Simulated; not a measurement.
# Ti4Pb: from a guess to a relaxed structure

Where does this trial cell of Ti4Pb go when cell and atoms are let free?

Computed with an electronic-structure code (DFT PBE, scalar-relativistic, plane waves, PAW, unless a step's input says otherwise).

## Step 1: The structure to begin with

The structure is cubic, space group Pm-3m (No. 221). The conventional cell has a = 4.348 Å, b = 4.348 Å, c = 4.348 Å, α = 90.00°, β = 90.00°, γ = 90.00°. Ti (site symmetry m-3m) is surrounded by 6 Ti at 2.17 Å. Ti (site symmetry 4/mmm) is surrounded by 2 Ti at 2.17 Å. Around Pb (site symmetry m-3m) lie 12 Ti at 3.07 Å.

Coordinates:

```cif
data_structure
_symmetry_space_group_name_H-M 'Pm-3m'
_symmetry_Int_Tables_number 221
_cell_length_a 4.3480
_cell_length_b 4.3480
_cell_length_c 4.3480
_cell_angle_alpha 90.000
_cell_angle_beta 90.000
_cell_angle_gamma 90.000
_cell_volume 82.20
loop_
_atom_site_label
_atom_site_type_symbol
_atom_site_symmetry_multiplicity
_atom_site_Wyckoff_symbol
_atom_site_fract_x
_atom_site_fract_y
_atom_site_fract_z
_atom_site_occupancy
Ti1 Ti 1 b 0.50000 0.50000 0.50000 1
Ti2 Ti 3 c 0.00000 0.50000 0.50000 1
Pb1 Pb 1 a 0.00000 0.00000 0.00000 1
```

Recipe of the guess: species swapped into a database cell of Mn4N (Pm-3m, No. 221). Its size is a rough estimate.

## Step 2: The guess as it stands, on a coarse mesh

input.yaml

```yaml
crystal:
  lattice:
    - [4.3480145, 0.0, 0.0]
    - [0.0, 4.3480145, 0.0]
    - [0.0, 0.0, 4.3480145]
  atoms:
    - { symbol: Ti, position: [0.5, 0.5, 0.5] }
    - { symbol: Ti, position: [0.0, 0.5, 0.5] }
    - { symbol: Ti, position: [0.5, 0.0, 0.5] }
    - { symbol: Ti, position: [0.5, 0.5, 0.0] }
    - { symbol: Pb, position: [0.0, 0.0, 0.0] }
basis:
  ecutwfc: 420
kpoints:
  mp_grid: { grid: [4, 4, 4] }
hamiltonian:
  xc: pbe
scf:
  occupations: { method: gaussian, width: 0.1 }
  lower_state_search: "off"
output:
  forces: true
  stress: true
  eigenvalues: true
```

Started as:

```console
> dft run input.yaml --threads 1 --pin off --max-ram 2560MiB --backend cpu --events-out ev --progress --plain --runs-dir out
```

Log (excerpt; [...] marks lines left out):

```text
Warning: RAYON_NUM_THREADS=1 ignored (pool sized by the plan → 1); use --threads N
[...]
Pseudopotentials: kind: paw
Pseudopotential: Ti, paw, valence charge 12, recommended cutoff 420 eV (normal), Ti.paw
Pseudopotential: Pb, paw, valence charge 14, recommended cutoff 420 eV (normal), Pb.paw
Functional definition: PBE
[...]
Crystal: 5 atoms, lattice volume = 82.200 Å³
Basis set: ecut = 420 eV, 1575 PW (Γ), exchange–correlation on 60×60×60 points (8 copies of the dense FFT grid, shifted against one another)
Bands: 38, of which v1, the nominal top of the filled ones, is band 31 counted from 1 (30 counted from 0)
Symmetry: 48 space group operations
Space group: Pm-3m (ITA 221), of the structure as read, at distance tolerance 4.3e-5 Å
[...]
SCF converged after 7 iterations
Free energy (F): -21900.195042 eV
[...]
E sigma→0 (E₀):  -21900.179642 eV
Entropy (-TS):   -0.030799 eV (-6.160 meV/atom)
Fermi energy:    15.706928 eV
[...]
--- Forces (eV/Å), atoms counted from 1 ---
  atom   1  Ti    -0.00000000     0.00000000     0.00000000
  atom   2  Ti     0.00000000    -0.00000000    -0.00000000
  atom   3  Ti     0.00000000    -0.00000000     0.00000000
  atom   4  Ti     0.00000000    -0.00000000     0.00000000
  atom   5  Pb    -0.00000000     0.00000000    -0.00000000
[...]
--- Stress (GPa, compression-positive) ---
       24.706516      -0.000000       0.000000
       -0.000000      24.706516      -0.000000
        0.000000      -0.000000      24.706516
  P = ⅓ Tr σ = 24.7065 GPa (247.065 kbar)
--- Band table (eV; the first three rows and the last of 10) ---
[...]
```

It took 2.5 s on 1 thread of Arm Neoverse V2, shared host; peak memory 0.34 GiB.

From the probe: pressure 24.7 GPa, largest force 0.00 eV/Å, gap on this mesh none (metal). A cheap, loose relaxation comes first.

(Part 1 of 3 ends here.)
